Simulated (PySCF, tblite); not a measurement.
# BeH2: changes of charge

What do calculations give for the changes of charge of BeH2 (`[H][Be][H]`)?

Computed with tblite 0.8.0 and PySCF 2.14.0 and routines of our own; the level stands in each step. Atoms count from 0.

## (1) The starting structure

3 atoms, charge 0, multiplicity 1; geometry from: start built from the parent or by distance geometry.

## (2) Optimising the geometry with GFN2-xTB

The job: settings as JSON, then the geometry in Å.

```
{"job": {"kind": "relax", "xc": "GFN2-xTB", "basis": "xTB"}, "charge": 0, "multiplicity": 1}
Be     0.015400    -0.006600    -0.005300
H     -0.028900    -0.014100     1.256100
H      0.036500     0.015600    -1.275900
```

Started as:

```console
$ OMP_NUM_THREADS=1 python redox_run.py task.json out
```

This one command runs all jobs of the session in turn.

The program printed:

```text
step      E/eV     max force
  0     -46.71402    0.254
  1     -46.71518    0.172
  2     -46.71653    0.072
  3     -46.71667    0.048
  4     -46.71673    0.016
  5     -46.71673    0.014
  6     -46.71674    0.018
  7     -46.71676    0.025
  8     -46.71679    0.026
  9     -46.71680    0.015
 10     -46.71681    0.003
```

Along the way:

```csv
step,energy from step 0 (eV),largest force (eV/Å)
0,0.0000,0.2541
1,-0.0012,0.1721
2,-0.0025,0.0715
3,-0.0027,0.0476
4,-0.0027,0.0160
5,-0.0027,0.0140
6,-0.0027,0.0178
7,-0.0027,0.0255
8,-0.0028,0.0263
9,-0.0028,0.0150
10,-0.0028,0.0030
```

Close pairs (by a distance rule), those that changed most:

```
  bond  before (Å)  after (Å)  change (Å)
Be0–H1       1.262      1.279      +0.017
Be0–H2       1.271      1.279      +0.008
```

The end geometry stands in the next job.

## (3) Harmonic vibrations with GFN2-xTB

The job: settings as JSON, then the geometry in Å.

```
{"job": {"kind": "ir", "xc": "GFN2-xTB", "basis": "xTB"}, "charge": 0, "multiplicity": 1}
Be     0.007459    -0.001571    -0.008294
H     -0.025277    -0.016774     1.270397
H      0.040790     0.013269    -1.287219
```

The program printed:

```text
mode    cm-1     km/mol
  1     458.8    935.13
  2     459.1    934.83
  3    1962.6      0.01
  4    2116.6    407.83
ZPE 29.890  H(298)-E 39.915  G(298)-E -13.331 kJ/mol  S 178.59 J/(mol K)
```

Hardware: 1 thread of Intel Xeon Platinum 8375C at 2.90GHz, shared host.

Which atoms move in the most intense modes:

```csv
cm⁻¹,km/mol,atoms
459,935.1,"H1 41 %, H2 41 %, Be0 18 %"
459,934.8,"H1 41 %, H2 41 %, Be0 18 %"
2117,407.8,"H1 41 %, H2 40 %, Be0 18 %"
```

## (4) Geometry optimisation at BP86-D3(BJ)/ma-def2-SVP

The job: settings as JSON, then the geometry in Å.

```
{"job": {"xc": "BP86", "basis": "ma-def2-SVP", "d3": "d3bj", "grid": 1, "kind": "geom"}, "charge": 0, "multiplicity": 1}
Be     0.007459    -0.001571    -0.008294
H     -0.025277    -0.016774     1.270397
H      0.040790     0.013269    -1.287219
```

The program printed:

```text
step   0  E = -15.88295759  max force = 0.021860
step   1  E = -15.88549395  max force = 0.003356
step   2  E = -15.88557015  max force = 0.000469
step   3  E = -15.88557156  max force = 0.000019
optimisation converged
```

Run time: 0.68 s. Hardware: 1 thread of Intel Xeon Platinum 8375C at 2.90GHz, shared host.

Relaxation path:

```csv
step,energy from step 0 (eV),largest force component (eV/Å)
0,0.0000,1.1241
1,-0.0690,0.1726
2,-0.0711,0.0241
3,-0.0711,0.0010
```

Close pairs (by a distance rule), those that changed most:

```
  bond  before (Å)  after (Å)  change (Å)
Be0–H1       1.279      1.346      +0.067
Be0–H2       1.279      1.346      +0.066
```

The end geometry stands in the next job.

```csv
at the end point,value
point group (found at 0.08 Å tolerance),Dinfh
"rotational constants (GHz, main isotopes)","138.4, 138.4"
dipole moment (D),0.00
```

## (5) Single point (BeH₂): PBE0-D3(BJ)/ma-def2-SVP

Geometry: BP86-D3(BJ)/ma-def2-SVP.

The job: settings as JSON, then the geometry in Å.

```
{"job": {"kind": "sp", "xc": "PBE0", "basis": "ma-def2-SVP", "d3": "d3bj", "grid": 2}, "charge": 0, "multiplicity": 1}
Be     0.007705    -0.001657    -0.008681
H     -0.026894    -0.017385     1.336533
H      0.042300     0.014074    -1.353897
```

The program printed:

```text
coarse grid: 2304 points
cycle   1  E = -15.8543150845  dE = -1.807e-01  |g| = 9.729e-02  |ddm| = 1.465e+00
cycle   2  E = -15.8583744694  dE = -4.059e-03  |g| = 1.817e-02  |ddm| = 1.855e-01
cycle   3  E = -15.8585728581  dE = -1.984e-04  |g| = 2.829e-03  |ddm| = 4.227e-02
cycle   4  E = -15.8585765263  dE = -3.668e-06  |g| = 2.649e-04  |ddm| = 6.377e-03
final grid: 21776 points
cycle   5  E = -15.8561235994  dE = -2.805e-06  |g| = 2.689e-04  |ddm| = 3.823e-03
cycle   6  E = -15.8561236492  dE = -4.979e-08  |g| = 5.643e-05  |ddm| = 9.877e-04
cycle   7  E = -15.8561236508  dE = -1.623e-09  |g| = 4.395e-06  |ddm| = 1.218e-04
converged SCF energy = -15.8561236508
```

Run time: 0.14 s. Hardware: 1 thread of Intel Xeon Platinum 8375C at 2.90GHz, shared host.

## (6) Single point (BeH₂− (doublet)): PBE0-D3(BJ)/ma-def2-SVP

Geometry: BP86-D3(BJ)/ma-def2-SVP, that of another charge or spin state.

The job: settings as JSON, then the geometry in Å.

```
{"job": {"kind": "sp", "xc": "PBE0", "basis": "ma-def2-SVP", "d3": "d3bj", "grid": 2}, "charge": -1, "multiplicity": 2}
Be     0.007705    -0.001657    -0.008681
H     -0.026894    -0.017385     1.336533
H      0.042300     0.014074    -1.353897
```

The program printed:

```text
final grid: 21776 points
cycle   1  E = -15.8373435670  dE = -1.765e-02  |g| = 7.344e-02  |ddm| = 7.374e-01
cycle   2  E = -15.8425446358  dE = -5.201e-03  |g| = 3.538e-02  |ddm| = 2.748e-01
cycle   3  E = -15.8447205335  dE = -2.176e-03  |g| = 5.036e-03  |ddm| = 1.611e-01
cycle   4  E = -15.8448386578  dE = -1.181e-04  |g| = 1.581e-03  |ddm| = 6.471e-02
cycle   5  E = -15.8448512194  dE = -1.256e-05  |g| = 4.139e-04  |ddm| = 2.404e-02
cycle   6  E = -15.8448519798  dE = -7.604e-07  |g| = 5.918e-05  |ddm| = 7.297e-03
cycle   7  E = -15.8448519890  dE = -9.263e-09  |g| = 8.086e-06  |ddm| = 4.405e-04
converged SCF energy = -15.8448519890
```

Wall time 0.26 s (1 thread of Intel Xeon Platinum 8375C at 2.90GHz, shared host).

## (7) Changes of charge: PBE0-D3(BJ)/ma-def2-SVP

This step combines the energies above: geometries from BP86-D3(BJ)/ma-def2-SVP, zero-point and thermal terms from GFN2-xTB.

The job: settings as JSON, then the geometry in Å.

```
{"job": {"kind": "rx", "dirs": [-1], "deep": 3, "geom": {"xc": "BP86", "basis": "ma-def2-SVP", "d3": "d3bj", "grid": 1}, "level": {"xc": "PBE0", "basis": "ma-def2-SVP", "d3": "d3bj", "solvents": ["acetonitrile"]}}, "charge": 0, "multiplicity": 1}
Be     0.007705    -0.001657    -0.008681
H     -0.026894    -0.017385     1.336533
H      0.042300     0.014074    -1.353897
```

Output (the driver's rows laid out field by field):

```text
ionisation and electron attachment, PBE0-D3(BJ)/ma-def2-SVP // BP86-D3(BJ)/ma-def2-SVP

row 1
  change                  reduction
  charge                  -1
  multiplicity            2
  vertical_ev             -0.3067
  vertical_s2             0.751
  left_out                yes
```

Wall time 1.7 s (1 thread of Intel Xeon Platinum 8375C at 2.90GHz, shared host).

Energy taken up on oxidation, or given off on reduction (eV; adiabatic with zero-point energy):

```
                    change  product  vertical  adiabatic  free energy  reorganisation  ⟨S²⟩
reduction (multiplicity 2)        –     -0.31          –            –               –     –
```

## (8) Single point (BeH2): PBE0-D3(BJ)/def2-SV(P)

Geometry: BP86-D3(BJ)/ma-def2-SVP.

The job: settings as JSON, then the geometry in Å.

```
{"job": {"kind": "sp", "xc": "PBE0", "basis": "def2-SV(P)", "d3": "d3bj", "grid": 2}, "charge": 0, "multiplicity": 1}
Be     0.007705    -0.001657    -0.008681
H     -0.026894    -0.017385     1.336533
H      0.042300     0.014074    -1.353897
```

The program printed:

```text
coarse grid: 2304 points
cycle   1  E = -15.8497315272  dE = -1.783e-01  |g| = 9.572e-02  |ddm| = 1.466e+00
cycle   2  E = -15.8536522784  dE = -3.921e-03  |g| = 1.985e-02  |ddm| = 1.797e-01
cycle   3  E = -15.8538864730  dE = -2.342e-04  |g| = 3.054e-03  |ddm| = 4.947e-02
cycle   4  E = -15.8538909198  dE = -4.447e-06  |g| = 1.843e-04  |ddm| = 6.706e-03
final grid: 21776 points
cycle   5  E = -15.8512734059  dE = -1.244e-06  |g| = 1.607e-04  |ddm| = 3.476e-03
cycle   6  E = -15.8512734235  dE = -1.752e-08  |g| = 1.999e-05  |ddm| = 5.867e-04
cycle   7  E = -15.8512734238  dE = -3.247e-10  |g| = 2.945e-06  |ddm| = 5.718e-05
converged SCF energy = -15.8512734238
```

It took 0.14 s on 1 thread of Intel Xeon Platinum 8375C at 2.90GHz, shared host.

Energy -15.851273 Eh. This run belongs to a set with a faulty input, which the set's summary names.

## (9) Single point (BeH₂− (quartet)): PBE0-D3(BJ)/def2-SV(P)

Geometry: BP86-D3(BJ)/ma-def2-SVP, that of another charge or spin state.

The job: settings as JSON, then the geometry in Å.

```
{"job": {"kind": "sp", "xc": "PBE0", "basis": "def2-SV(P)", "d3": "d3bj", "grid": 2}, "charge": -1, "multiplicity": 4}
Be     0.007705    -0.001657    -0.008681
H     -0.026894    -0.017385     1.336533
H      0.042300     0.014074    -1.353897
```

The program printed:

```text
coarse grid: 2304 points
cycle   1  E = -15.6099082537  dE =  6.155e-02  |g| = 1.149e-01  |ddm| = 1.355e+00
cycle   2  E = -15.6278182694  dE = -1.791e-02  |g| = 5.015e-02  |ddm| = 5.382e-01
cycle   3  E = -15.6314805106  dE = -3.662e-03  |g| = 2.434e-03  |ddm| = 1.548e-01
cycle   4  E = -15.6314911141  dE = -1.060e-05  |g| = 5.565e-04  |ddm| = 7.668e-03
cycle   5  E = -15.6314916383  dE = -5.242e-07  |g| = 1.189e-04  |ddm| = 1.332e-03
final grid: 21776 points
cycle   6  E = -15.6288345697  dE = -3.830e-06  |g| = 5.659e-04  |ddm| = 6.586e-03
cycle   7  E = -15.6288350514  dE = -4.817e-07  |g| = 2.444e-04  |ddm| = 2.758e-03
cycle   8  E = -15.6288351427  dE = -9.138e-08  |g| = 4.079e-05  |ddm| = 7.875e-04
cycle   9  E = -15.6288351437  dE = -9.678e-10  |g| = 4.773e-05  |ddm| = 2.245e-04
converged SCF energy = -15.6288351437
```

It took 0.2 s on 1 thread of Intel Xeon Platinum 8375C at 2.90GHz, shared host.

Energy -15.628835 Eh. This run belongs to a set with a faulty input, which the set's summary names.

## (10) Changes of charge: PBE0-D3(BJ)/def2-SV(P)

This step combines the energies above: geometries from BP86-D3(BJ)/ma-def2-SVP, zero-point and thermal terms from GFN2-xTB.

The job: settings as JSON, then the geometry in Å.

```
{"job": {"kind": "rx", "dirs": [-1], "deep": 3, "geom": {"xc": "BP86", "basis": "ma-def2-SVP", "d3": "d3bj", "grid": 1}, "level": {"xc": "PBE0", "basis": "def2-SV(P)", "d3": "d3bj"}}, "charge": 0, "multiplicity": 1}
Be     0.007705    -0.001657    -0.008681
H     -0.026894    -0.017385     1.336533
H      0.042300     0.014074    -1.353897
```

Output (the driver's rows laid out field by field):

```text
ionisation and electron attachment, PBE0-D3(BJ)/def2-SV(P) // BP86-D3(BJ)/ma-def2-SVP

row 1
  change                  reduction
  charge                  -1
  multiplicity            2
  vertical_ev             -6.0529
  vertical_s2             3.752
  left_out                yes
```

It took 0.45 s on 1 thread of Intel Xeon Platinum 8375C at 2.90GHz, shared host.

**Diagnosis.** The input is at fault (one of the partners is given too high a spin), so its values are no properties of the molecule.

## (11) Summary of results

| quantity | value |
| --- | --- |
| strongest single infrared mode (GFN2-xTB) | 459 cm⁻¹, 935 km/mol |
| zero-point energy (GFN2-xTB) | 7.1 kcal/mol |
| point group | Dinfh |
| rotational constants (main isotopes) | 138.44, 138.44 GHz |
| electron affinity (PBE0-D3(BJ)/ma-def2-SVP) | vertical -0.31 eV (unbound: the value hangs on the basis) |
| runs | 0 failed, 1 ended on unsound input |

What this shows: All 4 modes are real, so the xTB geometry is a minimum. GFN2-xTB is a fitted tight-binding method: band positions and strengths are rough. Its intensities can rank the bands wrongly. Over 3 steps the energy fell by 0.071 eV; of the close pairs, Be0–H1 changed most, 1.279 to 1.346 Å (BP86/ma-def2-SVP).
